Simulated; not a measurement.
# PBi: a single-point run

The task is a single-point run on PBi. The structure is shown as the input types it. The cell is built on a prototype (buckled honeycomb monolayer) and needn't be the phase found in nature.

Program: an electronic-structure code. Level of theory: density functional or hybrid calculation with the settings of its input, plane waves (as first typed). These are calculated values, not measurements.

**1. The system as given**

The structure is trigonal, space group P3m1 (No. 156). Conventional cell: a = 3.852 Å, b = 3.852 Å, c = 26.586 Å, α = 90.00°, β = 90.00°, γ = 120.00°. P (site symmetry 3m) is surrounded by 3 Bi at 2.66 Å. Around Bi (site symmetry 3m) lie 3 P at 2.66 Å.

As a file:

```xyz
2
Lattice="3.8523 0.0000 0.0000 -1.9261 3.3362 0.0000 0.0000 0.0000 26.5857" Properties=species:S:1:pos:R:3 pbc="T T T"
P     0.0000    2.2241    8.4656
Bi    1.9261    1.1121    9.9272
```

**2. The calculation**

Contents of input.yaml:

```yaml
crystal:
  lattice:
    - [3.8522689352, 0.0, 0.0]
    - [-1.9261344676, 3.3361627601, 0.0]
    - [0.0, 0.0, 26.585660647]
  atoms:
    - { symbol: P, position: [0.3333333333, 0.6666666667, 0.3184277723] }
    - { symbol: Bi, position: [0.6666666667, 0.3333333333, 0.3734049629] }
  periodic: [true, true, false]
kpoints:
  mp_grid: { grid: [6, 6, 1] }
hamiltonian:
  xc: pbe
scf:
  occupations: { method: fixed }
  n_extra_bands: 4
  convergence: { dr2_threshold: 0.01 }
  max_iter: 69
output:
  forces: true
  stress: true
  eigenvalues: true
```

Started as:

```sh
$ dft run input.yaml --threads 4 --pin off --max-ram 4608MiB --backend cpu --events-out ev --progress --plain --runs-dir out
```

What happens when this is run?

The program finished normally, with warnings (force scf threshold loose, stress scf threshold loose). Its log warns: «scf.convergence.dr2_threshold = 1e-2 eV is looser than this run's default, which is 1e-7 eV or tighter. The error in the forces grows as the threshold's square root ...»

In the input, scf.convergence.dr2_threshold is 0.01. With so loose a criterion, "converged" says little: forces and stress carry the leftover error to first order.

To check: delete scf.convergence.dr2_threshold (the default then holds).

Time and hardware: the run behind this (2 atoms in its input) needed 2.6 s on 4 threads (processor not recorded). The program was a development build.
